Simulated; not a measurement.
# A two-dimensional sheet of GaSb of the honeycomb type: buckling against lattice constant, part 2 of 2

A grid of calculations on a two-dimensional sheet of GaSb of the honeycomb type (2 atoms in the cell), to see where the energy is lowest and how it rises around there.

DFT PBE+D3(BJ), scalar-relativistic, plane waves, PAW. Earlier steps stand in the parts before.

### Step 5. Grid point (4.190 Å, 0.302 Å)

The sheet is isolated along c: the input cuts the Coulomb interaction between periodic copies.

The input, input.yaml:

```yaml
crystal:
  lattice:
    - [4.19, 0.0, 0.0]
    - [-2.095, 3.6286464419, 0.0]
    - [0.0, 0.0, 28.0]
  atoms:
    - { symbol: Ga, position: [0.3333333333, 0.6666666667, 0.5053928571] }
    - { symbol: Sb, position: [0.6666666667, 0.3333333333, 0.4946071429] }
  periodic: [true, true, false]
basis:
  ecutwfc: 420
kpoints:
  mp_grid: { grid: [9, 9, 1] }
hamiltonian:
  xc: pbe
  dispersion: d3bj
scf:
  occupations: { method: gaussian, width: 0.01 }
output:
  forces: true
  stress: true
  eigenvalues: true
  write_density: true
  write_potential: true
  elf: true
  volumetric_format: npy
```

The run is started by

```
$ dft run input.yaml --threads 1 --pin off --max-ram 3072MiB --backend cpu --events-out ev --progress --plain --runs-dir out
```

Standard output, shortened:

```text
Warning: RAYON_NUM_THREADS=1 ignored (pool sized by the plan → 1); use --threads N
[...]
Pseudopotentials: kind: paw
Pseudopotential: Ga, paw, valence charge 13, recommended cutoff 420 eV (normal), Ga.paw
Pseudopotential: Sb, paw, valence charge 15, recommended cutoff 420 eV (normal), Sb.paw
Functional definition: PBE
[...]
Crystal: 2 atoms, lattice volume = 425.713 Å³
Basis set: ecut = 420 eV, 8199 PW (Γ), exchange–correlation on 60×60×384 points (8 copies of the dense FFT grid, shifted against one another)
[...]
WARN: The output density's exchange-correlation potential varies sharply where the density is thin. Do not read a vacuum level from v_tot or v_xc, or from such a field of the output density. On a cell that repeats whose density bears no net charge and no dipole along the vacuum's axis use [...]
  atom   1  Ga     0.00000000     0.00000000     0.62045769
  atom   2  Sb     0.00000000    -0.00000000    -0.62047321
[...]
--- 2D stress c σ (N/m, compression-positive) ---
        4.484845       0.000000       0.000000
        0.000000       4.484845       0.000000
        0.000000       0.000000       0.000000
  P = ½ c Tr σ = 4.4848 N/m
--- Band table (eV; the first three rows and the last of 12) ---
  k-point 0: bands = ["-33.3140", "-33.3140", "-33.1843", "-33.1800", "-33.1800", "-19.9680", "-19.9275", "-19.9275", "-19.8540", "-19.8540", "-15.7848", "-7.2817", "-5.3932", "-5.3932", "-4.0219", "-1.4240", "-0.7555", "-0.7555"]
[...]
  ° read free of the cell's end (the report's vacuum.weakly_bound_levels)
```

It took 18 s on 1 thread of Arm Neoverse V1, shared host; peak memory 0.5 GiB.

From the log: gap on the mesh 0.87 eV; ionisation potential 4.77 eV (top face), 5.03 eV (bottom face); electron affinity 3.89 eV (top face), 4.15 eV (bottom face).

Density in a lattice plane of the grid's cell (edges 4.19 and 28.00 Å, at 0.333 of the third edge), which holds Sb.

Ten even steps from ' ' (0.00 e/Å³) to '@' (20.20 e/Å³):
```
            
            
            
            
            
            
            
            
            
        @@  
            
            
            
            
            
            
            
            
            
            
```
Columns run along the first of these edges and rows up along the second, over one cell in 6 and 20 even steps from the bottom left corner. Atoms in the plane (fractional): Sb at (0.67, 0.49).

ELF in the same plane.

Values, 12 rows by 6 columns:
```
0.00 0.00 0.00 0.00 0.00 0.00
0.00 0.00 0.00 0.00 0.00 0.00
0.00 0.00 0.00 0.00 0.00 0.00
0.00 0.00 0.00 0.00 0.00 0.00
0.08 0.04 0.08 0.26 0.37 0.26
0.59 0.32 0.59 0.22 0.00 0.22
0.12 0.02 0.12 0.55 0.69 0.54
0.00 0.00 0.00 0.00 0.00 0.00
0.00 0.00 0.00 0.00 0.00 0.00
0.00 0.00 0.00 0.00 0.00 0.00
0.00 0.00 0.00 0.00 0.00 0.00
0.00 0.00 0.00 0.00 0.00 0.00
```
Columns run along the first of these edges and rows up along the second, over one cell in 6 and 12 even steps from the bottom left corner. Atoms in the plane (fractional): Sb at (0.67, 0.49).

Both are smooth fields of the valence electrons: close to the nuclei they are not physical.

Maxima of ELF outside the ion cores: 0.81 beside Sb, off the lines to its neighbours, 1.6 Å from Sb; 0.71 outside the outer layer, 1.4 Å from Sb.

### Step 6. Point (4.526 Å, 0.302 Å)

input.yaml, as its differences from that of step 5:

```diff
@@ -2,4 +2,4 @@
   lattice:
-    - [4.19, 0.0, 0.0]
-    - [-2.095, 3.6286464419, 0.0]
+    - [4.526, 0.0, 0.0]
+    - [-2.263, 3.9196309775, 0.0]
     - [0.0, 0.0, 28.0]
@@ -22,5 +22 @@
   eigenvalues: true
-  write_density: true
-  write_potential: true
-  elf: true
-  volumetric_format: npy
```

The run is started by

```
$ dft run input.yaml --threads 1 --pin off --max-ram 3072MiB --backend cpu --events-out ev --progress --plain --runs-dir out
```

Standard output, shortened:

```text
Warning: RAYON_NUM_THREADS=1 ignored (pool sized by the plan → 1); use --threads N
[...]
[... 4 set-up lines as earlier in the session ...]
[...]
Crystal: 2 atoms, lattice volume = 496.727 Å³
[...]
       -1.254616       0.000000       0.000000
        0.000000      -1.254616       0.000000
        0.000000       0.000000       0.000000
  P = ½ c Tr σ = -1.2546 N/m
--- Band table (eV; the first three rows and the last of 12) ---
  k-point 0: bands = ["-33.3838", "-33.3838", "-33.2599", "-33.2599", "-33.2426", "-19.9609", "-19.9040", "-19.9040", "-19.8860", "-19.8860", "-14.9946", "-6.9633", "-5.7126", "-5.7126", "-5.6233", "-1.3622", "-1.3330", "-1.3330"]
[...]
  ° read free of the cell's end (the report's vacuum.weakly_bound_levels)
```

Wall time 12 s (1 thread of Arm Neoverse V1, shared host); peak memory 0.54 GiB.

Read from this run: work function 4.82 eV (top face), 5.06 eV (bottom face).

### Step 7. Grid point (4.023 Å, 0.151 Å)

The input, input.yaml:

```yaml
crystal:
  lattice:
    - [4.023, 0.0, 0.0]
    - [-2.0115, 3.4840201994, 0.0]
    - [0.0, 0.0, 28.0]
  atoms:
    - { symbol: Ga, position: [0.3333333333, 0.6666666667, 0.5026964286] }
    - { symbol: Sb, position: [0.6666666667, 0.3333333333, 0.4973035714] }
  periodic: [true, true, false]
basis:
  ecutwfc: 420
kpoints:
  mp_grid: { grid: [9, 9, 1] }
hamiltonian:
  xc: pbe
  dispersion: d3bj
scf:
  occupations: { method: gaussian, width: 0.01 }
output:
  forces: true
  stress: true
  eigenvalues: true
```

The run is started by

```
$ dft run input.yaml --threads 1 --pin off --max-ram 3072MiB --backend cpu --events-out ev --progress --plain --runs-dir out
```

Standard output, shortened:

```text
[...]
SCF converged after 8 iterations
an eigenvalue changed by more than its tolerance at an iteration that met the thresholds in force, so the SCF went on 1 time: the last check found none over its tolerance
Free energy (F): -10266.377232 eV
[...]
E sigma→0 (E₀):  -10266.377232 eV
Fermi energy:    -4.062541 eV
[...]
--- Forces (eV/Å), atoms counted from 1 ---
[...]
       11.008140       0.000000       0.000000
        0.000000      11.008140       0.000000
        0.000000       0.000000       0.000000
  P = ½ c Tr σ = 11.0081 N/m
--- Band table (eV; the first three rows and the last of 12) ---
  k-point 0: bands = ["-33.3733", "-33.3733", "-33.2233", "-33.2004", "-33.2004", "-20.0931", "-20.0855", "-20.0855", "-19.9289", "-19.9289", "-16.3081", "-7.5340", "-5.2209", "-5.2209", "-2.9946", "-1.3442", "-0.4163", "-0.4163"]
[...]
  ° read free of the cell's end (the report's vacuum.weakly_bound_levels)
```

It took 11 s on 1 thread of Arm Neoverse V1, shared host; peak memory 0.47 GiB.

From the log: gap on the mesh 1.52 eV; ionisation potential 4.76 eV (top face), 4.89 eV (bottom face); electron affinity 3.24 eV (top face), 3.37 eV (bottom face).

### Step 8. The run at (4.190 Å, 0.151 Å)

input.yaml, as its differences from that of step 7:

```diff
@@ -2,4 +2,4 @@
   lattice:
-    - [4.023, 0.0, 0.0]
-    - [-2.0115, 3.4840201994, 0.0]
+    - [4.19, 0.0, 0.0]
+    - [-2.095, 3.6286464419, 0.0]
     - [0.0, 0.0, 28.0]
@@ -22 +22,5 @@
   eigenvalues: true
+  write_density: true
+  write_potential: true
+  elf: true
+  volumetric_format: npy
```

The run is started by

```
$ dft run input.yaml --threads 1 --pin off --max-ram 3072MiB --backend cpu --events-out ev --progress --plain --runs-dir out
```

Standard output, shortened:

```text
[...]
SCF converged after 7 iterations
Free energy (F): -10266.946331 eV
[...]
E sigma→0 (E₀):  -10266.946331 eV
Fermi energy:    -4.532798 eV
[...]
--- Forces (eV/Å), atoms counted from 1 ---
  atom   1  Ga     0.00000000     0.00000000     0.36572952
  atom   2  Sb     0.00000000    -0.00000000    -0.36568223
[...]
--- 2D stress c σ (N/m, compression-positive) ---
        4.841193       0.000000       0.000000
        0.000000       4.841193       0.000000
        0.000000       0.000000       0.000000
  P = ½ c Tr σ = 4.8412 N/m
--- Band table (eV; the first three rows and the last of 12) ---
  k-point 0: bands = ["-33.4071", "-33.4071", "-33.2580", "-33.2533", "-33.2533", "-20.0833", "-20.0565", "-20.0565", "-19.9653", "-19.9653", "-15.8911", "-7.2454", "-5.5306", "-5.5306", "-4.1778", "-1.3013", "-0.8343", "-0.8343"]
[...]
  ° read free of the cell's end (the report's vacuum.weakly_bound_levels)
```

It took 15 s on 1 thread of Arm Neoverse V1, shared host; peak memory 0.5 GiB.

Read from this run: gap on the mesh 0.71 eV; ionisation potential 4.82 eV (top face), 4.95 eV (bottom face); electron affinity 4.11 eV (top face), 4.24 eV (bottom face).

Density in a lattice plane of the grid's cell (edges 4.19 and 28.00 Å, at 0.333 of the third edge), which holds Sb.

Ten even steps from '0' (0.00 e/Å³) to '9' (22.37 e/Å³):
```
000000
000000
000000
000000
000000
000000
000000
000000
000000
000090
000000
000000
000000
000000
000000
000000
000000
000000
000000
000000
```
Columns run along the first of these edges and rows up along the second, over one cell in 6 and 20 even steps from the bottom left corner. Atoms in the plane (fractional): Sb at (0.67, 0.50).

ELF in the same plane.

Ten even steps from ' ' (0.00) to '@' (0.73):
```
            
            
            
            
            
            
            
      ..--..
++::++@@@@@@
%%==%%::  ::
++..++@@@@@@
      --++--
            
            
            
            
            
            
            
            
```
Columns run along the first of these edges and rows up along the second, over one cell in 6 and 20 even steps from the bottom left corner. Atoms in the plane (fractional): Sb at (0.67, 0.50).

Both are smooth fields of the valence electrons: close to the nuclei they are not physical.

Maxima of ELF outside the ion cores: 0.79 outside the outer layer, 1.7 Å from Sb; 0.79 beside Sb, off the lines to its neighbours, 1.5 Å from Sb.

### Step 9. Point (4.190 Å, 1.058 Å)

The input, input.yaml:

```yaml
crystal:
  lattice:
    - [4.19, 0.0, 0.0]
    - [-2.095, 3.6286464419, 0.0]
    - [0.0, 0.0, 28.0]
  atoms:
    - { symbol: Ga, position: [0.3333333333, 0.6666666667, 0.5188928571] }
    - { symbol: Sb, position: [0.6666666667, 0.3333333333, 0.4811071429] }
  periodic: [true, true, false]
basis:
  ecutwfc: 420
kpoints:
  mp_grid: { grid: [9, 9, 1] }
hamiltonian:
  xc: pbe
  dispersion: d3bj
scf:
  occupations: { method: gaussian, width: 0.01 }
output:
  forces: true
  stress: true
  eigenvalues: true
```

The run is started by

```
$ dft run input.yaml --threads 1 --pin off --max-ram 3072MiB --backend cpu --events-out ev --progress --plain --runs-dir out
```

Standard output, shortened:

```text
Warning: RAYON_NUM_THREADS=1 ignored (pool sized by the plan → 1); use --threads N
[...]
[... 4 set-up lines as earlier in the session ...]
[...]
Crystal: 2 atoms, lattice volume = 425.713 Å³
[...]
        0.879847      -0.000000       0.000000
        0.000000       0.879847       0.000000
        0.000000       0.000000       0.000000
  P = ½ c Tr σ = 0.8798 N/m
--- Band table (eV; the first three rows and the last of 12) ---
  k-point 0: bands = ["-32.4722", "-32.4608", "-32.4608", "-32.4256", "-32.4256", "-18.8906", "-18.8485", "-18.8485", "-18.7528", "-18.7528", "-14.4271", "-7.7770", "-3.8000", "-3.8000", "-2.8246", "-2.0460 (-2.0460°)", "-0.3138", "0.1106"]
[...]
  ° read free of the cell's end (the report's vacuum.weakly_bound_levels)
```

Wall time 12 s (1 thread of Arm Neoverse V1, shared host); peak memory 0.5 GiB.

This gives work function 3.46 eV (top face), 4.14 eV (bottom face); gap on the mesh 7 meV, too small against the smearing to count.

### Step 10. Grid point (4.358 Å, 0.755 Å)

The input, input.yaml:

```yaml
crystal:
  lattice:
    - [4.358, 0.0, 0.0]
    - [-2.179, 3.7741387097, 0.0]
    - [0.0, 0.0, 28.0]
  atoms:
    - { symbol: Ga, position: [0.3333333333, 0.6666666667, 0.5134821429] }
    - { symbol: Sb, position: [0.6666666667, 0.3333333333, 0.4865178571] }
  periodic: [true, true, false]
basis:
  ecutwfc: 420
kpoints:
  mp_grid: { grid: [9, 9, 1] }
hamiltonian:
  xc: pbe
  dispersion: d3bj
scf:
  occupations: { method: gaussian, width: 0.01 }
output:
  forces: true
  stress: true
  eigenvalues: true
```

The run is started by

```
$ dft run input.yaml --threads 1 --pin off --max-ram 3072MiB --backend cpu --events-out ev --progress --plain --runs-dir out
```

Standard output, shortened:

```text
[...]
SCF converged after 10 iterations
an eigenvalue changed by more than its tolerance at an iteration that met the thresholds in force, so the SCF went on 2 times, its first undamped step at iteration 8: the last check found none over its tolerance
Free energy (F): -10267.345413 eV
[...]
E sigma→0 (E₀):  -10267.345413 eV
Fermi energy:    -4.316905 eV
[...]
--- Forces (eV/Å), atoms counted from 1 ---
[...]
       -0.259809      -0.000000       0.000000
        0.000000      -0.259809       0.000000
        0.000000       0.000000       0.000000
  P = ½ c Tr σ = -0.2598 N/m
--- Band table (eV; the first three rows and the last of 12) ---
  k-point 0: bands = ["-32.8749", "-32.8749", "-32.8448", "-32.8404", "-32.8404", "-19.3724", "-19.3192", "-19.3192", "-19.2488", "-19.2488", "-14.7068", "-7.4634", "-4.7887", "-4.7887", "-3.8452", "-2.0266", "-0.6173", "-0.6173"]
[...]
  ° read free of the cell's end (the report's vacuum.weakly_bound_levels)
```

Run time: 18 s. Hardware: 1 thread of Arm Neoverse V1, shared host; peak memory 0.51 GiB.

This gives gap on the mesh 0.94 eV; ionisation potential 4.52 eV (top face), 5.06 eV (bottom face); electron affinity 3.58 eV (top face), 4.11 eV (bottom face).

### Step 11. Grid point (4.526 Å, 1.058 Å)

The input, input.yaml:

```yaml
crystal:
  lattice:
    - [4.526, 0.0, 0.0]
    - [-2.263, 3.9196309775, 0.0]
    - [0.0, 0.0, 28.0]
  atoms:
    - { symbol: Ga, position: [0.3333333333, 0.6666666667, 0.5188928571] }
    - { symbol: Sb, position: [0.6666666667, 0.3333333333, 0.4811071429] }
  periodic: [true, true, false]
basis:
  ecutwfc: 420
kpoints:
  mp_grid: { grid: [9, 9, 1] }
hamiltonian:
  xc: pbe
  dispersion: d3bj
scf:
  occupations: { method: gaussian, width: 0.01 }
output:
  forces: true
  stress: true
  eigenvalues: true
```

The run is started by

```
$ dft run input.yaml --threads 1 --pin off --max-ram 3072MiB --backend cpu --events-out ev --progress --plain --runs-dir out
```

Standard output, shortened:

```text
[...]
SCF converged after 9 iterations
an eigenvalue changed by more than its tolerance at an iteration that met the thresholds in force, so the SCF went on 1 time: the last check found none over its tolerance
Free energy (F): -10267.012132 eV
[...]
E sigma→0 (E₀):  -10267.012132 eV
Fermi energy:    -4.101134 eV
[...]
--- Forces (eV/Å), atoms counted from 1 ---
[...]
       -2.110790       0.000000       0.000000
        0.000000      -2.110790       0.000000
        0.000000       0.000000       0.000000
  P = ½ c Tr σ = -2.1108 N/m
--- Band table (eV; the first three rows and the last of 12) ---
  k-point 0: bands = ["-32.6634", "-32.6509", "-32.6509", "-32.6243", "-32.6243", "-19.0437", "-19.0043", "-19.0043", "-18.9036", "-18.9036", "-13.7962", "-7.7899", "-4.3029", "-4.3029", "-3.6102", "-2.3721", "-0.5594", "-0.5594"]
[...]
  ° read free of the cell's end (the report's vacuum.weakly_bound_levels)
```

It took 15 s on 1 thread of Arm Neoverse V1, shared host; peak memory 0.55 GiB.

Read from this run: gap on the mesh 0.40 eV (a mesh can miss band crossings, so it may be none).

### Step 12. Grid point (4.610 Å, 0.151 Å)

The input, input.yaml:

```yaml
crystal:
  lattice:
    - [4.61, 0.0, 0.0]
    - [-2.305, 3.9923771114, 0.0]
    - [0.0, 0.0, 28.0]
  atoms:
    - { symbol: Ga, position: [0.3333333333, 0.6666666667, 0.5026964286] }
    - { symbol: Sb, position: [0.6666666667, 0.3333333333, 0.4973035714] }
  periodic: [true, true, false]
basis:
  ecutwfc: 420
kpoints:
  mp_grid: { grid: [9, 9, 1] }
hamiltonian:
  xc: pbe
  dispersion: d3bj
scf:
  occupations: { method: gaussian, width: 0.01 }
output:
  forces: true
  stress: true
  eigenvalues: true
```

The run is started by

```
$ dft run input.yaml --threads 1 --pin off --max-ram 3072MiB --backend cpu --events-out ev --progress --plain --runs-dir out
```

Standard output, shortened:

```text
Warning: RAYON_NUM_THREADS=1 ignored (pool sized by the plan → 1); use --threads N
[...]
[... 4 set-up lines as earlier in the session ...]
[...]
Crystal: 2 atoms, lattice volume = 515.336 Å³
[...]
       -1.999001       0.000000       0.000000
        0.000000      -1.999001       0.000000
        0.000000       0.000000       0.000000
  P = ½ c Tr σ = -1.9990 N/m
--- Band table (eV; the first three rows and the last of 12) ---
  k-point 0: bands = ["-33.5036", "-33.5036", "-33.3525", "-33.3525", "-33.3250", "-20.1109", "-20.0572", "-20.0572", "-20.0491", "-20.0491", "-14.9388", "-6.7860", "-6.2069", "-5.8996", "-5.8996", "-1.5455", "-1.5455", "-1.2078"]
[...]
  ° read free of the cell's end (the report's vacuum.weakly_bound_levels)
```

Wall time 11 s (1 thread of Arm Neoverse V1, shared host); peak memory 0.54 GiB.

From the log: work function 4.88 eV (top face), 5.00 eV (bottom face).

### Step 13. Energy over the grid

64 points were computed. Energies in meV/atom, from the lowest computed point:

```tsv
buckling: height of Ga1 above Sb2 (Å) ↓, lattice constant a of the sheet (both vectors scaled alike) (Å) →	4.023	4.106	4.190	4.274	4.358	4.442	4.526	4.610
1.058	176	124	97	90	102	128	167	214
0.907	165	90	45	27	31	52	88	135
0.755	197	99	37	6	0	15	46	90
0.604	263	143	64	19	4	11	38	78
0.453	347	206	111	54	30	31	50	86
0.302	427	269	161	96	65	58	74	108
0.151	484	316	200	128	91	81	96	130
0.000	505	333	214	141	101	91	105	138
```

On the same grid, band gap on the k-mesh (eV):

```csv
"buckling: height of Ga1 above Sb2 (Å) ↓, lattice constant a of the sheet (both vectors scaled alike) (Å) →",4.023,4.106,4.190,4.274,4.358,4.442,4.526,4.610
1.058,0.09,0.09,0.01,0.12,0.23,0.32,0.40,0.47
0.907,0.18,0.34,0.47,0.59,0.68,0.77,0.67,0.54
0.755,0.66,0.81,0.94,1.04,0.94,0.74,0.55,0.35
0.604,1.09,1.24,1.36,1.04,0.68,0.37,0.11,0.00
0.453,1.45,1.45,1.13,0.68,0.29,0.00,0.00,0.00
0.302,1.49,1.40,0.87,0.40,0.00,0.00,0.00,0.00
0.151,1.52,1.25,0.71,0.21,0.00,0.00,0.00,0.00
0.000,1.53,1.20,0.65,0.14,0.00,0.00,0.00,0.00
```

### Step 14. Outcome

This closing draws on all 2 parts.

| quantity | value |
| --- | --- |
| lowest point | (4.358 Å, 0.755 Å) |
| highest computed point | (4.023 Å, 0.000 Å), 505 meV/atom above the lowest |
| lowest point against the relaxed sheet | +0.004 eV |
| band gap on the k-mesh (eV) | 0.00 at (4.358 Å, 0.000 Å) to 1.53 at (4.023 Å, 0.000 Å); 0.94 at the lowest point |
| time for all points | 14 min on 1 thread, shared host |

What this shows: The lowest computed point is at (4.358 Å, 0.755 Å). The grid shows no other well, apart from its symmetry copies. The highest computed point, (4.023 Å, 0.000 Å), lies 505 meV/atom above the lowest. Round the minimum the valley is somewhat tilted: raising the first coordinate shifts the best value of the second coordinate downwards (coupling k₁₂/√(k₁₁k₂₂) about 0.3). The gap on the mesh closes on part of the grid. These runs have no spin-orbit coupling; with Sb it would split and shift bands.
